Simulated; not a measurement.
# Al48CN47 defect cell: magnetic states, part 3 of 4

Aim: for Al48CN47 defect cell, compare magnetic states; the runs are relaxing the atoms and single point.

DFT PBE, scalar-relativistic, plane waves, PAW, and further levels as typed in the inputs. Earlier steps stand in the parts before.

## Step 4: Neutral, relaxed from a start with the hole on one atom (ax)

It takes the final geometry of step 3: 1 atom is moved; starting moments are set anew.

input.yaml

```yaml
crystal:
  lattice:
    - [9.339, 0.0, 0.0]
    - [0.0, 10.78374833, 0.0]
    - [0.0, 0.0, 9.962]
  atoms:
    - { symbol: C, position: [0.0, -0.0001738518, 0.1936909939], spin: 1.0 }
    - { symbol: Al, position: [0.0, 0.1671615817, 0.2504084988] }
    - { symbol: Al, position: [0.1669533936, 0.9164869647, 0.2504626532] }
    - { symbol: Al, position: [0.8330466064, 0.9164869647, 0.2504626532] }
    - { symbol: Al, position: [0.0, 5.84211e-05, -0.0103930406] }
    - { symbol: "N", position: [0.0, 0.1704477431, 0.4438676037] }
    - { symbol: "N", position: [0.0, 0.1683624133, 0.9370424899] }
    - { symbol: "N", position: [0.1697567712, 0.9152330152, 0.4438693201] }
    - { symbol: "N", position: [0.167827764, 0.916306352, 0.9370264857] }
    - { symbol: "N", position: [0.8302432288, 0.9152330152, 0.4438693201] }
    - { symbol: "N", position: [0.832172236, 0.916306352, 0.9370264857] }
    - { symbol: Al, position: [0.0, 7.56814e-05, 0.492693196] }
    - { symbol: "N", position: [0.3359398833, -0.0010506131, 0.1910108238] }
    - { symbol: "N", position: [0.6640601167, -0.0010506131, 0.1910108238] }
    - { symbol: "N", position: [0.1678659269, 0.2529675165, 0.1911450175] }
    - { symbol: "N", position: [0.1691309112, 0.7473222246, 0.1911183475] }
    - { symbol: "N", position: [0.8321340731, 0.2529675165, 0.1911450175] }
    - { symbol: "N", position: [0.8308690888, 0.7473222246, 0.1911183475] }
    - { symbol: Al, position: [0.0, 0.66840035, 0.249259651] }
    - { symbol: Al, position: [0.3320562301, 0.1657662966, 0.2490615572] }
    - { symbol: Al, position: [0.6679437699, 0.1657662966, 0.2490615572] }
    - { symbol: Al, position: [0.3322997113, -0.0007078216, 0.0002538267] }
    - { symbol: Al, position: [0.6677002887, -0.0007078216, 0.0002538267] }
    - { symbol: Al, position: [0.1655215999, 0.2496199908, 0.0003242764] }
    - { symbol: Al, position: [0.1667935833, 0.7512343068, 0.0002631969] }
    - { symbol: Al, position: [0.8344784001, 0.2496199908, 0.0003242764] }
    - { symbol: Al, position: [0.8332064167, 0.7512343068, 0.0002631969] }
    - { symbol: "N", position: [0.0, 0.6671498286, 0.4409668491] }
    - { symbol: "N", position: [0.0, 0.6672066769, 0.9414279107] }
    - { symbol: "N", position: [0.3332193727, 0.166903812, 0.4408704274] }
    - { symbol: "N", position: [0.3332186616, 0.1669429254, 0.941530104] }
    - { symbol: "N", position: [0.6667806273, 0.166903812, 0.4408704274] }
    - { symbol: "N", position: [0.6667813384, 0.1669429254, 0.941530104] }
    - { symbol: Al, position: [0.3337387955, -0.0001379579, 0.5001533619] }
    - { symbol: Al, position: [0.6662612045, -0.0001379579, 0.5001533619] }
    - { symbol: Al, position: [0.1669375777, 0.2507184266, 0.5000060987] }
    - { symbol: Al, position: [0.1671676633, 0.7495933811, 0.5000824489] }
    - { symbol: Al, position: [0.8330624223, 0.2507184266, 0.5000060987] }
    - { symbol: Al, position: [0.8328323367, 0.7495933811, 0.5000824489] }
    - { symbol: Al, position: [0.0, 0.1662571365, 0.7473401108] }
    - { symbol: Al, position: [0.1662028487, 0.9168570741, 0.7473897072] }
    - { symbol: Al, position: [0.8337971513, 0.9168570741, 0.7473897072] }
    - { symbol: Al, position: [0.3340839123, 0.6660098583, 0.2501694652] }
    - { symbol: Al, position: [0.6659160877, 0.6660098583, 0.2501694652] }
    - { symbol: Al, position: [0.1669784259, 0.4177730373, 0.2500093718] }
    - { symbol: Al, position: [0.5, 0.9164507023, 0.2499817522] }
    - { symbol: Al, position: [0.8330215741, 0.4177730373, 0.2500093718] }
    - { symbol: "N", position: [0.0, -0.0002416572, 0.6870495627] }
    - { symbol: "N", position: [0.3340875985, 0.6662515151, 0.441580275] }
    - { symbol: "N", position: [0.3336174369, 0.6666689655, 0.9411795788] }
    - { symbol: "N", position: [0.6659124015, 0.6662515151, 0.441580275] }
    - { symbol: "N", position: [0.6663825631, 0.6666689655, 0.9411795788] }
    - { symbol: "N", position: [0.1670581745, 0.4179738961, 0.4414764738] }
    - { symbol: "N", position: [0.1666827532, 0.4174245964, 0.9412367716] }
    - { symbol: "N", position: [0.5, 0.9166156366, 0.4414768735] }
    - { symbol: "N", position: [0.5, 0.916776808, 0.9410223067] }
    - { symbol: "N", position: [0.8329418255, 0.4179738961, 0.4414764738] }
    - { symbol: "N", position: [0.8333172468, 0.4174245964, 0.9412367716] }
    - { symbol: "N", position: [0.0, 0.5006528388, 0.1915273142] }
    - { symbol: "N", position: [0.5, 0.2491478986, 0.1915683296] }
    - { symbol: "N", position: [0.5, 0.7492436884, 0.191359216] }
    - { symbol: Al, position: [0.0, 0.6666873987, 0.7504594527] }
    - { symbol: Al, position: [0.3332669486, 0.1665484706, 0.7504821548] }
    - { symbol: Al, position: [0.6667330514, 0.1665484706, 0.7504821548] }
    - { symbol: Al, position: [0.0, 0.5005264356, 0.0005021034] }
    - { symbol: Al, position: [0.5, 0.2493993525, 0.0007920854] }
    - { symbol: Al, position: [0.5, 0.7501756302, 0.0002440663] }
    - { symbol: "N", position: [0.3341421364, 0.0002568195, 0.690992283] }
    - { symbol: "N", position: [0.6658578636, 0.0002568195, 0.690992283] }
    - { symbol: "N", position: [0.16772672, 0.2503471272, 0.6909219943] }
    - { symbol: "N", position: [0.1667350887, 0.7485902215, 0.690941263] }
    - { symbol: "N", position: [0.83227328, 0.2503471272, 0.6909219943] }
    - { symbol: "N", position: [0.8332649113, 0.7485902215, 0.690941263] }
    - { symbol: Al, position: [0.0, 0.5004925363, 0.4998426861] }
    - { symbol: Al, position: [0.5, 0.2493472851, 0.4996389231] }
    - { symbol: Al, position: [0.5, 0.7502012389, 0.5002199205] }
    - { symbol: "N", position: [0.3344405966, 0.4995187601, 0.19137557] }
    - { symbol: "N", position: [0.6655594034, 0.4995187601, 0.19137557] }
    - { symbol: Al, position: [0.3333139542, 0.6667219943, 0.7504361823] }
    - { symbol: Al, position: [0.6666860458, 0.6667219943, 0.7504361823] }
    - { symbol: Al, position: [0.1666853355, 0.4165789567, 0.7503797051] }
    - { symbol: Al, position: [0.5, 0.9169502942, 0.7504640616] }
    - { symbol: Al, position: [0.8333146645, 0.4165789567, 0.7503797051] }
    - { symbol: Al, position: [0.5, 0.4155644344, 0.2501142349] }
    - { symbol: Al, position: [0.3333751588, 0.5000014039, 0.0004084232] }
    - { symbol: Al, position: [0.6666248412, 0.5000014039, 0.0004084232] }
    - { symbol: "N", position: [0.5, 0.4164545456, 0.4415604708] }
    - { symbol: "N", position: [0.5, 0.4165576917, 0.9413961772] }
    - { symbol: Al, position: [0.3337078261, 0.4999607809, 0.5004004825] }
    - { symbol: Al, position: [0.6662921739, 0.4999607809, 0.5004004825] }
    - { symbol: "N", position: [0.0, 0.4996293459, 0.6912376455] }
    - { symbol: "N", position: [0.5, 0.2496767322, 0.6911995296] }
    - { symbol: "N", position: [0.5, 0.74977955, 0.6913790991] }
    - { symbol: Al, position: [0.5, 0.4162931475, 0.7503943278] }
    - { symbol: "N", position: [0.3336467508, 0.499654025, 0.6915522645] }
    - { symbol: "N", position: [0.6663532492, 0.499654025, 0.6915522645] }
magnetization:
  spin_polarized: true
  initial_magnetization: 1
  spin_locking: { lock_magnetization: hard }
scf:
  occupations: { method: fixed }
output:
  forces: true
  stress: false
  eigenvalues: true
  efg: { quadrupole_moments_barn: { Al: 0.1466 } }
kpoints:
  mp_grid: { grid: [1, 1, 1] }
hamiltonian:
  xc:
    exchange: pbe
    correlation: pbe
    exx: { coeff: 0.33, omega: 0.2079 }
relax:
  f_tol: 0.02
  max_steps: 60
```

Run with:

```bash
$ dft run input.yaml --threads 8 --pin off --max-ram 18432MiB --backend cpu --events-out ev --progress --plain --runs-dir out
```

The log of the run:

```text
Warning: RAYON_NUM_THREADS=8 ignored (pool sized by the plan → 8); use --threads N
exact exchange: scf.exx.singularity resolves to wigner_seitz, which cuts the screened interaction at the faces of the exchange supercell's Wigner-Seitz cell, so that each pair interacts once, at the shortest of its separations (the periodic images that this leaves out come, for a point-like exchange hole, to about 0.011 eV on a filled level). The cut falls within the interaction's reach, and what an exchange supercell this small leaves in the energy, the band gaps and, where it is computed, the pressure is not bounded here. The exchange supercell (the smallest cell that an SCF of this deck is solved on times the 1×1×1 mesh of the exchange sum) has its nearest image at L = 9.34 Å, 1.94 times the interaction's range 1/ω = 4.81 Å. A denser mesh of the exchange sum (kpoints.mp_grid; where a k-mesh is refused, the cell repeated along its short axes), shrinks what is left. The k-mesh (kpoints.mp_grid) can leave an error of its own, as it does under a semilocal functional: two runs of this structure under PBE, one on that k-mesh and one on a denser one or on the cell repeated (per cell), show about how large it is in the energy; in a metal the hybrid's can be larger than they show. Converge the k-mesh under the hybrid itself. See scf.exx.q_mesh
Engine: dft, x86_64-unknown-linux-gnu
Pseudopotentials: kind: paw
Pseudopotential: C, paw, valence charge 4, recommended cutoff 420 eV (normal), C.paw
Pseudopotential: Al, paw, valence charge 3, recommended cutoff 420 eV (normal), Al.paw
Pseudopotential: N, paw, valence charge 5, recommended cutoff 420 eV (normal), N.paw
Functional definition: unnamed
  parameter a_1 = 0.33
  parameter omega_1 = 0.2079/angstrom
  exchange = pbe_x + (-a_1)*pbe_x_sr(omega_1) + a_1*exact_x_sr(omega_1)
  correlation = pbe_c
davidson cushion auto → on  (no smearing: the cushion is to keep the highest requested band from converging to the state above it; pin scf.eigensolver.cushion to override)
Crystal: 96 atoms, lattice volume = 1003.267 Å³
Basis set: ecut = 420 eV, 19599 PW (Γ), exchange–correlation on 128×150×144 points (8 copies of the dense FFT grid, shifted against one another)
Bands: 288, of which v1, the nominal top of the filled ones, is band 192 counted from 1 (191 counted from 0)
Symmetry: 2 space group operations
Space group: Pm (ITA 6), of the structure as read, at distance tolerance 1.0e-4 Å
Magnetic group: BNS 6.18 (UNI 25), of the structure as read, at distance tolerance 1.0e-4 Å
k-points: 1
Non-local potential: C, projectors of the file, l = 0: 2, l = 1: 2, l = 2: 1
Non-local potential: Al, projectors of the file, l = 0: 2, l = 1: 2, l = 2: 1
Non-local potential: N, projectors of the file, l = 0: 2, l = 1: 2, l = 2: 1
PAW form: soft (Blöchl's): semilocal exchange-correlation on the pseudo side does not see the compensation charge
PAW frozen core: C, regenerated for the run's functional, and the local potential with it (the file was generated under x = pbe(κ = 0.804, μ = 0.2195149727645171), c = pbe(β = 0.06672455060314922))
PAW frozen core: Al, regenerated for the run's functional, and the local potential with it (the file was generated under x = pbe(κ = 0.804, μ = 0.2195149727645171), c = pbe(β = 0.06672455060314922))
PAW frozen core: N, regenerated for the run's functional, and the local potential with it (the file was generated under x = pbe(κ = 0.804, μ = 0.2195149727645171), c = pbe(β = 0.06672455060314922))
PAW one-centre angular grid: C, 110 points (default); XC on 64 Gauss nodes
PAW one-centre angular grid: Al, 110 points (default); XC on 64 Gauss nodes
PAW one-centre angular grid: N, 110 points (default); XC on 64 Gauss nodes
Initial density: superposition of atomic densities (chi_scale 0.1, normalization cell, long waves kept (reshape's long-wave potential 0.27 eV rms))
Starting moments: Σ|m| = 1 μB on 1 of 96 sites
Initial wavefunctions: pseudopotential atomic-orbital guess
[... 409 lines left out ...]
    - { symbol: Al, position: [0.8331205005148792, 0.9165814735732111, 0.748545279950842] }
    - { symbol: Al, position: [0.33473084515115753, 0.6651020803006543, 0.25021212743959875] }
    - { symbol: Al, position: [0.6652691548488425, 0.6651020803006543, 0.25021212743959875] }
    - { symbol: Al, position: [0.16748986717339098, 0.41846802133895045, 0.2497002194349279] }
    - { symbol: Al, position: [0.5, 0.9161798983574673, 0.25038329002322884] }
    - { symbol: Al, position: [0.8325101328266092, 0.41846802133895045, 0.2497002194349279] }
    - { symbol: N, position: [-6.046564209260807e-23, 5.3586992178952954e-5, 0.6903630282890685] }
    - { symbol: N, position: [0.33376015876022436, 0.666306130819485, 0.4414437977910014] }
    - { symbol: N, position: [0.33356972906939375, 0.6671352093379003, 0.9408599731656728] }
    - { symbol: N, position: [0.6662398412397758, 0.666306130819485, 0.4414437977910014] }
    - { symbol: N, position: [0.6664302709306066, 0.6671352093379003, 0.9408599731656728] }
    - { symbol: N, position: [0.16681136397873175, 0.417267168203446, 0.4409265001107987] }
    - { symbol: N, position: [0.16675548610954954, 0.41781221218516174, 0.9403837277535618] }
    - { symbol: N, position: [0.5, 0.9165876526067392, 0.44167679645686836] }
    - { symbol: N, position: [0.5, 0.9168585879660613, 0.9408740240081884] }
    - { symbol: N, position: [0.8331886360212682, 0.417267168203446, 0.4409265001107987] }
    - { symbol: N, position: [0.8332445138904505, 0.41781221218516174, 0.9403837277535618] }
    - { symbol: N, position: [-6.046564209260807e-23, 0.5002731749338185, 0.19104936347131532] }
    - { symbol: N, position: [0.5, 0.2490507417126446, 0.19096514811900803] }
    - { symbol: N, position: [0.5, 0.7493884994328727, 0.191374625602666] }
    - { symbol: Al, position: [-6.046564209260807e-23, 0.6665904933259688, 0.7503189888703307] }
    - { symbol: Al, position: [0.3333721166223703, 0.16676574450986997, 0.7498202489339227] }
    - { symbol: Al, position: [0.66662788337763, 0.16676574450986997, 0.7498202489339227] }
    - { symbol: Al, position: [-6.046564209260807e-23, 0.5004477399266765, -6.382766238085718e-5] }
    - { symbol: Al, position: [0.5, 0.25007558910191807, 0.00010589908628379403] }
    - { symbol: Al, position: [0.5, 0.7501171768823937, 0.00017270324441976564] }
    - { symbol: N, position: [0.33348676793991144, -0.00013734670064983264, 0.6915357304598856] }
    - { symbol: N, position: [0.6665132320600887, -0.00013734670064983264, 0.6915357304598856] }
    - { symbol: N, position: [0.16684571774256848, 0.25003459585706966, 0.6903031250160341] }
    - { symbol: N, position: [0.16674280000359828, 0.7495137350773372, 0.6916322655663824] }
    - { symbol: N, position: [0.8331542822574315, 0.25003459585706966, 0.6903031250160341] }
    - { symbol: N, position: [0.8332571999964018, 0.7495137350773372, 0.6916322655663824] }
    - { symbol: Al, position: [-6.046564209260807e-23, 0.5001011643194732, 0.4996381429170702] }
    - { symbol: Al, position: [0.5, 0.24966423362653908, 0.4994771175673419] }
    - { symbol: Al, position: [0.5, 0.7497764520623504, 0.5002833586625148] }
    - { symbol: N, position: [0.3345642329685231, 0.4993974639873968, 0.1907213923696511] }
    - { symbol: N, position: [0.6654357670314769, 0.4993974639873968, 0.1907213923696511] }
    - { symbol: Al, position: [0.33361568819257637, 0.6665305351154256, 0.7500726835223157] }
    - { symbol: Al, position: [0.6663843118074236, 0.6665305351154256, 0.7500726835223157] }
    - { symbol: Al, position: [0.16668933611090836, 0.4170191253131794, 0.7494580192646553] }
    - { symbol: Al, position: [0.5, 0.9165137250581634, 0.7502052783592754] }
    - { symbol: Al, position: [0.8333106638890917, 0.4170191253131794, 0.7494580192646553] }
    - { symbol: Al, position: [0.5, 0.4155195109457963, 0.2497240609195631] }
    - { symbol: Al, position: [0.33365466999803584, 0.5002778564624415, -0.0002967056931596237] }
    - { symbol: Al, position: [0.6663453300019643, 0.5002778564624415, -0.0002967056931596237] }
    - { symbol: N, position: [0.5, 0.41640112460095224, 0.4409999635649758] }
    - { symbol: N, position: [0.5, 0.41681032669983964, 0.9407738212849073] }
    - { symbol: Al, position: [0.3336874893939746, 0.499684577119591, 0.5000688355743792] }
    - { symbol: Al, position: [0.6663125106060254, 0.499684577119591, 0.5000688355743792] }
    - { symbol: N, position: [-6.046564209260807e-23, 0.4999480171172594, 0.6907787347779311] }
    - { symbol: N, position: [0.5, 0.24957896859374562, 0.6907848853424955] }
    - { symbol: N, position: [0.5, 0.749773009158034, 0.6912019057769221] }
    - { symbol: Al, position: [0.5, 0.41644763042767163, 0.7497863184764567] }
    - { symbol: N, position: [0.3335432781560955, 0.4997003021953804, 0.691021759207441] }
    - { symbol: N, position: [0.6664567218439047, 0.4997003021953804, 0.691021759207441] }
```

Run time: 27 min. Hardware: 8 threads of AMD EPYC 7R43 (Zen 3), shared host; peak memory 3.3 GiB.

The steps of the relaxation:

| step | E - E(step 1) (eV/cell) | largest force component (eV/Å) |
| --- | --- | --- |
| 1 | 0.0000 | 1.9803 |
| 2 | -0.3230 | 0.5642 |
| 3 | -0.3402 | 0.4555 |
| 4 | -0.3623 | 0.0344 |
| 5 | -0.3623 | 0.0342 |
| 6 | -0.3627 | 0.0214 |
| 7 | -0.3628 | 0.0364 |
| 8 | -0.3631 | 0.0253 |
| 9 | -0.3632 | 0.0668 |
| 10 | -0.3636 | 0.0250 |
| 11 | -0.3637 | 0.0133 |

Step 1 is the start.

## Step 5: Neutral, relaxed from a start with the hole on one atom (ba)

It takes the final geometry of step 3: 1 atom is moved; starting moments are set anew.

input.yaml, as its differences from that of step 4:

```diff
@@ -7,6 +7,6 @@
     - { symbol: C, position: [0.0, -0.0001738518, 0.1936909939], spin: 1.0 }
-    - { symbol: Al, position: [0.0, 0.1671615817, 0.2504084988] }
+    - { symbol: Al, position: [0.0, 0.1777382406, 0.2541526361] }
     - { symbol: Al, position: [0.1669533936, 0.9164869647, 0.2504626532] }
     - { symbol: Al, position: [0.8330466064, 0.9164869647, 0.2504626532] }
-    - { symbol: Al, position: [0.0, 5.84211e-05, -0.0103930406] }
+    - { symbol: Al, position: [0.0, 5.84211e-05, 0.0016527334] }
     - { symbol: "N", position: [0.0, 0.1704477431, 0.4438676037] }
```

Run with:

```bash
$ dft run input.yaml --threads 8 --pin off --max-ram 18432MiB --backend cpu --events-out ev --progress --plain --runs-dir out
```

The log of the run, cut to the lines that bear on the results:

```text
Warning: RAYON_NUM_THREADS=8 ignored (pool sized by the plan → 8); use --threads N
[...]
[... 5 set-up lines as earlier in the session ...]
[...]
    - { symbol: N, position: [1.42094258917629e-21, 0.5000631120284084, 0.6909509069421617] }
    - { symbol: N, position: [0.5, 0.24968511586364106, 0.6909524598514737] }
    - { symbol: N, position: [0.5, 0.7498829383379173, 0.6913701584026128] }
    - { symbol: Al, position: [0.5, 0.41656764287846015, 0.749942824573725] }
    - { symbol: N, position: [0.3335407017171471, 0.4998155041751271, 0.6911926178773468] }
    - { symbol: N, position: [0.666459298282853, 0.4998155041751271, 0.6911926178773468] }
```

Run time: 24 min. Hardware: 8 threads of AMD EPYC 7R43 (Zen 3), shared host; peak memory 3.5 GiB.

Relaxation path:

```
step  energy from step 1 (eV/cell)  largest force component (eV/Å)
   1                        0.0000                          2.2073
   2                       -0.3673                          1.0513
   3                       -0.4336                          0.3299
   4                       -0.4326                          0.5694
   5                       -0.4498                          0.1647
   6                       -0.4477                          0.1726
   7                       -0.4527                          0.0223
   8                       -0.4530                          0.0222
   9                       -0.4523                          0.0704
  10                       -0.4532                          0.0076
```

Step 1 is the start. Steps 4, 6, 9 were tried and not accepted.

(Part 3 of 4 ends here.)
